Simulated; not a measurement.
# ClH3SSn: search for lower mean-field states

The task is a search for lower mean-field states, for ClH3SSn.

Program: the Python package of the program. Level of theory: Hartree-Fock/def2-SVP. These are calculated values, not measurements.

**1. Starting point**

Bond lengths: S1–Sn2 2.410 Å, Sn2–Cl3 2.373 Å, S1–H4 1.436 Å, Sn2–H5 1.767 Å, Sn2–H6 1.750 Å. Angles: S1–Sn2–Cl3 110.4°, S1–Sn2–H5 108.3°, S1–Sn2–H6 109.3°, Cl3–Sn2–H5 109.6°, Cl3–Sn2–H6 109.4°, H5–Sn2–H6 109.8°, Sn2–S1–H4 88.9°.

No structure file is read: the coordinates are typed or built in the script.

**2. The script**

states_clh3ssn.py

```python
'''Restricted and unrestricted solutions of ClH3SSn, stretched and not.'''

import warnings

import dft as az
import numpy as np

warnings.simplefilter('ignore', az.DeckWarning)

molecule = (
    az.Crystal.molecule()
    .atom('S', (-1.1475, -1.5948, -0.0639))
    .atom('Sn', (0.4222, 0.1957, 0.3061))
    .atom('Cl', (-0.6413, 2.2987, 0.0262))
    .atom('H', (-1.387, -1.0758, -1.3814))
    .atom('H', (1.7352, 0.035, -0.8647))
    .atom('H', (1.0604, 0.0773, 1.9315))
)
symbols = [site.symbol for site in molecule.cartesian_sites]

start = np.array([site.position_ang for site in molecule.cartesian_sites])
for factor in [1.0, 1.3]:
    xyz = (start - start.mean(axis=0)) * factor
    scaled = az.Crystal.molecule()
    for symbol, place in zip(symbols, xyz):
        scaled = scaled.atom(symbol, place.tolist())
    base = (
        scaled.calculation()
        .basis(gaussian='def2-SVP')
        .functional('hf')
        .spin('collinear')
    )
    for search in ('off', 'standard'):
        try:
            report = base.scf(lower_state_search=search).run(threads=1, backend='cpu').report
        except az.DftError as error:
            print(f'x{factor} search {search}: {type(error).__name__}')
            continue
        state = report['mean_field']['state']
        print(f'all distances x{factor}, search {search:8s} E = {report["free_energy_ev"]:.5f} eV  <S^2> = {abs(state["spin_squared"]):.3f}  other states met: {len(report["mean_field"]["others"])}')
```

**3. What the engine is handed**

The package turns the script's settings into the engine's input (first run):

```yaml
crystal:
  periodic: [false, false, false]
  atoms:
    - { symbol: S, position_ang: [-1.1545, -1.58415, -0.05619999999999999] }
    - { symbol: Sn, position_ang: [0.4152, 0.20635, 0.31379999999999997] }
    - { symbol: Cl, position_ang: [-0.6483, 2.3093500000000002, 0.033900000000000007] }
    - { symbol: H, position_ang: [-1.3940000000000001, -1.06515, -1.3737] }
    - { symbol: H, position_ang: [1.7282000000000002, 0.04564999999999999, -0.857] }
    - { symbol: H, position_ang: [1.0534, 0.08794999999999997, 1.9392] }
basis:
  gaussian:
    orbitals: def2-SVP
hamiltonian:
  xc: hf
magnetization:
  spin_polarized: true
scf:
  lower_state_search: "off"
```

**4. Launch**

On the command line:

```
$ python states_clh3ssn.py
```

The program printed:

```text
all distances x1.0, search off      E = -29167.95556 eV  <S^2> = 0.000  other states met: 0
all distances x1.0, search standard E = -29167.95556 eV  <S^2> = 0.000  other states met: 0
all distances x1.3, search off      E = -29160.04281 eV  <S^2> = 0.000  other states met: 0
all distances x1.3, search standard E = -29160.99235 eV  <S^2> = 1.407  other states met: 11
```

Wall time 25 s (1 thread of Arm Neoverse V1, shared host); peak memory 0.27 GiB.

**5. What changed from run to run**

The engine's inputs for the other runs:

Run 2, against run 1:

```diff
@@ -18 +18 @@
-  lower_state_search: "off"
+  lower_state_search: standard
```

Run 3, against run 1:

```diff
@@ -4,6 +4,6 @@
-    - { symbol: S, position_ang: [-1.1545, -1.58415, -0.05619999999999999] }
-    - { symbol: Sn, position_ang: [0.4152, 0.20635, 0.31379999999999997] }
-    - { symbol: Cl, position_ang: [-0.6483, 2.3093500000000002, 0.033900000000000007] }
-    - { symbol: H, position_ang: [-1.3940000000000001, -1.06515, -1.3737] }
-    - { symbol: H, position_ang: [1.7282000000000002, 0.04564999999999999, -0.857] }
-    - { symbol: H, position_ang: [1.0534, 0.08794999999999997, 1.9392] }
+    - { symbol: S, position_ang: [-1.5008500000000002, -2.059395, -0.07306] }
+    - { symbol: Sn, position_ang: [0.53976, 0.268255, 0.40793999999999997] }
+    - { symbol: Cl, position_ang: [-0.84279, 3.0021550000000006, 0.04407000000000001] }
+    - { symbol: H, position_ang: [-1.8122000000000003, -1.384695, -1.78581] }
+    - { symbol: H, position_ang: [2.2466600000000003, 0.05934499999999999, -1.1141] }
+    - { symbol: H, position_ang: [1.3694199999999999, 0.11433499999999996, 2.52096] }
```

Run 4, against run 1:

```diff
@@ -4,6 +4,6 @@
-    - { symbol: S, position_ang: [-1.1545, -1.58415, -0.05619999999999999] }
-    - { symbol: Sn, position_ang: [0.4152, 0.20635, 0.31379999999999997] }
-    - { symbol: Cl, position_ang: [-0.6483, 2.3093500000000002, 0.033900000000000007] }
-    - { symbol: H, position_ang: [-1.3940000000000001, -1.06515, -1.3737] }
-    - { symbol: H, position_ang: [1.7282000000000002, 0.04564999999999999, -0.857] }
-    - { symbol: H, position_ang: [1.0534, 0.08794999999999997, 1.9392] }
+    - { symbol: S, position_ang: [-1.5008500000000002, -2.059395, -0.07306] }
+    - { symbol: Sn, position_ang: [0.53976, 0.268255, 0.40793999999999997] }
+    - { symbol: Cl, position_ang: [-0.84279, 3.0021550000000006, 0.04407000000000001] }
+    - { symbol: H, position_ang: [-1.8122000000000003, -1.384695, -1.78581] }
+    - { symbol: H, position_ang: [2.2466600000000003, 0.05934499999999999, -1.1141] }
+    - { symbol: H, position_ang: [1.3694199999999999, 0.11433499999999996, 2.52096] }
@@ -18 +18 @@
-  lower_state_search: "off"
+  lower_state_search: standard
```

**6. What each run gave**

The 4 runs, in the order started:

| run | search | energy from run 1 (eV) | <S²> | SCF cycles | CPU time (s) |
| --- | --- | --- | --- | --- | --- |
| 1 | off | 0.0000 | 0.00 | 10 | 0.95 |
| 2 | standard | 0.0000 | 0.00 | 10 | 1.4 |
| 3 | off | 7.9128 | 0.00 | 13 | 1 |
| 4 | standard | 6.9632 | 1.41 | 565 | 21 |

**7. Outcome**

```
                       quantity                              value
lower state found by the search  0.950 eV lower at distances × 1.3
                  runs compared                                  4
```

Where bonds are stretched, a single start can end above the lowest mean-field state, which breaks spin symmetry. In CPU time, run 4 cost about 20 times as much as run 1. Notes:
- The count of other states can hold repeated and symmetry-equivalent ends of the search; scaling all distances is a test, and for more than two atoms no physical path.
- The structure is a rough, unrelaxed start.
- def2 sets replace the cores of elements past krypton by effective core potentials.
